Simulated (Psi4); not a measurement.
# SiNH4ClO (SMILES N[SiH](O)Cl) at CAM-B3LYP/6-31G(d) (spherical functions)

What is the vertical ionisation energy of SiNH4ClO at CAM-B3LYP/6-31G* (spherical functions)? 

The results are computed with Psi4 1.11.

4 further runs of the same task are left out: 3 that didn't finish, 1 set aside as unsound or not needed.

### 1 The structure to begin with

SiNH4ClO has 8 atoms, charge 0, and is taken as a singlet. SMILES: `N[SiH](O)Cl`. The shape is that of a PBE0-D4/def2-TZVP optimisation. This is one conformer, not always the lowest.

Bond lengths: N1–Si2 1.700 Å, Si2–O3 1.631 Å, Si2–Cl4 2.058 Å, N1–H5 1.006 Å, N1–H6 1.007 Å, Si2–H7 1.474 Å, O3–H8 0.960 Å. Angles: N1–Si2–O3 111.2°, N1–Si2–Cl4 104.5°, O3–Si2–Cl4 112.6°, N1–Si2–H7 117.4°, O3–Si2–H7 103.8°, Cl4–Si2–H7 107.5°, Si2–N1–H5 120.7°, Si2–N1–H6 121.4°, Si2–O3–H8 116.7°, H5–N1–H6 112.4°.

### 2 A single-point energy at CAM-B3LYP/6-31G(d) (spherical functions)

clh4nosi.xyz reads:

```xyz
8
ClH4NOSi
N     -0.749800     0.885600    -0.289000
Si     0.524400    -0.226200    -0.115300
O      0.551300    -0.861300     1.386900
Cl     0.173100    -1.641600    -1.566900
H     -1.217200     0.998000    -1.172700
H     -0.806900     1.712400     0.283000
H      1.896700     0.277200    -0.308600
H     -0.279500    -1.201200     1.726700
```

clh4nosi.py reads:

```python
import psi4

psi4.set_memory(2200000000)
psi4.set_num_threads(1)
psi4.core.set_output_file('run.log', False)

with open('clh4nosi.xyz') as f:
    atoms = ''.join(f.readlines()[2:])
mol = psi4.geometry('0 1\n' + atoms + 'symmetry c1\nno_reorient\nno_com')

psi4.set_options({
    'puream': True,
    'e_convergence': 1e-09,
    'd_convergence': 1e-08,
    'scf_type': 'pk',
    'dft_radial_points': 99,
    'dft_spherical_points': 590,
})

e_tot, wfn = psi4.energy("cam-b3lyp/6-31G*", molecule=mol, return_wfn=True)
psi4.oeprop(wfn, "MULLIKEN_CHARGES", "QUADRUPOLE", "MAYER_INDICES", title="CAM-B3LYP")
print(f'cam-b3lyp/6-31G* energy: {e_tot:.10f} Eh')
```

Launch:

```console
python clh4nosi.py
```

run.log:

```text
[...]
  Running in c1 symmetry.
[...]
  Nuclear repulsion =  228.759091773363366
[...]
  Multiplicity = 1
[...]
  Nalpha       = 25
  Nbeta        = 25
[...]
    Number of basis functions: 72
[...]
   @RKS iter   1:  -881.83657096228137   -1.96976e-01   1.15482e-02 DIIS/ADIIS
[...]
   @RKS iter  11:  -882.11931673732659   -1.38698e-11   8.12385e-09 DIIS
[...]
    Orbital Energies [Eh]
    ---------------------
    Doubly Occupied:
       1A   -101.578139     2A    -66.254032     3A    -19.225128
       4A    -14.390557     5A     -9.513827     6A     -7.275006
       7A     -7.269410     8A     -7.269170     9A     -5.406200
      10A     -3.767280    11A     -3.764973    12A     -3.763077
      13A     -1.095848    14A     -0.945756    15A     -0.896025
      16A     -0.645183    17A     -0.579379    18A     -0.558753
      19A     -0.484681    20A     -0.469148    21A     -0.423857
      22A     -0.405811    23A     -0.379859    24A     -0.376659
      25A     -0.337818
[...]
  @RKS Final Energy:  -882.11931673732659
   => Energetics <=
    Nuclear Repulsion Energy =            228.7590917733633660
    One-Electron Energy =               -1673.0572037952886149
    Two-Electron Energy =                 612.2622204308387381
    DFT Exchange-Correlation Energy =     -50.0834251462402023
    Empirical Dispersion Energy =           0.0000000000000000
    VV10 Nonlocal Energy =                  0.0000000000000000
    Total Energy =                       -882.1193167373265851
[...]
 Multipole Moments:
 ------------------------------------------------------------------------------------
     Multipole            Electronic (a.u.)      Nuclear  (a.u.)        Total (a.u.)
 ------------------------------------------------------------------------------------
 L = 1.  Multiply by 2.5417464519 to convert [e a0] to [Debye]
 Dipole X            :        -17.7833269           17.0816124           -0.7017145
 Dipole Y            :         57.5289664          -56.6517216            0.8772449
 Dipole Z            :         35.5694050          -35.2450930            0.3243120
 Magnitude           :                                                    1.1692477
 L = 2.  Multiply by 1.3450342976 to convert [e a0^2] to [Debye ang]
 Quadrupole XX       :        -87.7925075           59.0455029          -28.7470046
 Quadrupole XY       :         59.8182655          -59.5412368            0.2770287
[...]
  Mulliken Charges: (a.u.)
   Center  Symbol    Alpha    Beta     Spin     Total
       1     N     3.93194  3.93194  0.00000 -0.86388
       2    SI     6.60505  6.60505  0.00000  0.78990
       3     O     4.33960  4.33960  0.00000 -0.67920
       4    CL     8.64707  8.64707  0.00000 -0.29414
       5     H     0.32629  0.32629  0.00000  0.34742
       6     H     0.32893  0.32893  0.00000  0.34214
       7     H     0.54028  0.54028  0.00000 -0.08055
       8     H     0.28084  0.28084  0.00000  0.43832
   Total alpha = 25.00000, Total beta = 25.00000, Total charge =  0.00000
[...]
```

Standard output:

```text
cam-b3lyp/6-31G* energy: -882.1193167373 Eh
```

It took 20 s on 1 thread of Intel Xeon Platinum 8259CL at 2.50GHz (Skylake/Cascade Lake), shared host; peak memory 1.1 GiB.

### 3 The doublet cation: energy and gradient at UCAM-B3LYP/6-31G(d) (spherical functions)

input.in reads:

```
memory 2200 MB

molecule m {
  1 2
  N
  Si 1 R2
  O 2 R3 1 A3
  Cl 2 R4 3 A4 1 D4
  H 1 R5 2 A5 3 D5
  H 1 R6 5 A6 2 D6
  H 2 R7 3 A7 1 D7
  H 3 R8 2 A8 7 D8

  R2 = 1.699958
  R3 = 1.631159
  A3 = 111.16815
  R4 = 2.057647
  A4 = 112.62392
  D4 = -116.84752
  R5 = 1.005993
  A5 = 120.73598
  D5 = -147.44535
  R6 = 1.006997
  A6 = 112.38893
  D6 = 154.29842
  R7 = 1.474444
  A7 = 103.78735
  D7 = 127.15508
  R8 = 0.959805
  A8 = 116.72124
  D8 = 176.43377
  symmetry c1
  no_reorient
  no_com
}

set {
  basis 6-31G*
  reference uks
  puream true
  e_convergence 1e-09
  d_convergence 1e-08
  scf_type pk
  dft_radial_points 99
  dft_spherical_points 590
  maxiter 100
}

energy_value, wavefunction = gradient('cam-b3lyp', return_wfn=True)
oeprop(wavefunction, 'DIPOLE', 'WIBERG_LOWDIN_INDICES', 'MAYER_INDICES', title='CAM-B3LYP')
```

Launch:

```console
psi4 -n 1 input.in input.out
```

input.out, shortened:

```text
[...]
  Running in c1 symmetry.
[...]
  Nuclear repulsion =  228.759090327484358
[...]
  Multiplicity = 2
[...]
  Nalpha       = 25
  Nbeta        = 24
[...]
    Number of basis functions: 72
[...]
   @UKS iter   1:  -881.42254817749154    2.17047e-01   1.13486e-02 DIIS/ADIIS
[...]
   @UKS iter  23:  -881.73760072573782   -6.02540e-12   7.37906e-09 DIIS
[...]
   @S^2 Observed:                7.568511731E-01
[...]
  @UKS Final Energy:  -881.73760072573782
   => Energetics <=
    Nuclear Repulsion Energy =            228.7590903274843583
    One-Electron Energy =               -1661.1342916268265526
    Two-Electron Energy =                 600.5062721317422074
    DFT Exchange-Correlation Energy =     -49.8686715581377271
    Empirical Dispersion Energy =           0.0000000000000000
    VV10 Nonlocal Energy =                  0.0000000000000000
    Total Energy =                       -881.7376007257378205
[...]
  -Total Gradient:
     Atom            X                  Y                   Z
    ------   -----------------  -----------------  -----------------
       1        0.016257211899    -0.009343271049     0.033781472099
       2       -0.029081081384     0.005141022864    -0.097471924234
       3        0.005661901480    -0.012856649522     0.015246035148
       4        0.011042176665     0.005091762083     0.008788798214
       5       -0.015403374359    -0.009672851887     0.014134020659
       6        0.011154399939     0.012969191192     0.013562619071
       7        0.008041608574    -0.004702170935     0.013771598577
       8       -0.007676468918     0.013379286950    -0.001816891552
[...]
 Multipole Moments:
 ------------------------------------------------------------------------------------
     Multipole            Electronic (a.u.)      Nuclear  (a.u.)        Total (a.u.)
 ------------------------------------------------------------------------------------
 L = 1.  Multiply by 2.5417464519 to convert [e a0] to [Debye]
 Dipole X            :          2.7989779           -4.0010597           -1.2020818
 Dipole Y            :          1.9642090           -2.3994612           -0.4352522
 Dipole Z            :          1.0427351           -3.7787573           -2.7360221
 Magnitude           :                                                    3.0199772
[...]
```

Run time: 68 s. Hardware: 1 thread of Intel Xeon Platinum 8259CL at 2.50GHz (Skylake/Cascade Lake), shared host; peak memory 1.1 GiB.

### 4 Outcome

At CAM-B3LYP/6-31G* (spherical functions):

| quantity | value |
| --- | --- |
| singlet SiNH4ClO: total energy | -882.11932 Eh |
| singlet SiNH4ClO: dipole moment | 2.97 D |
| singlet SiNH4ClO: HOMO energy | -9.19 eV |
| singlet SiNH4ClO: LUMO energy | 2.48 eV |
| singlet SiNH4ClO: HOMO–LUMO gap | 11.68 eV |
| doublet cation: total energy | -881.73760 Eh |
| doublet cation: HOMO energy (highest over α and β) | -15.51 eV |
| doublet cation: LUMO energy (lowest over α and β) | -11.57 eV |
| doublet cation: ⟨S²⟩ | 0.757 |
| doublet cation: largest force on an atom | 5.237 eV/Å |
| vertical ionisation energy (to the doublet cation) | 10.387 eV |

In words: The vertical ionisation energy comes to 10.39 eV (240 kcal/mol). The negative HOMO energy of the first species, 9.19 eV, lies 1.19 eV below that difference. Mulliken charges (singlet SiNH4ClO) run from -0.86 on N1 to +0.79 on Si2.
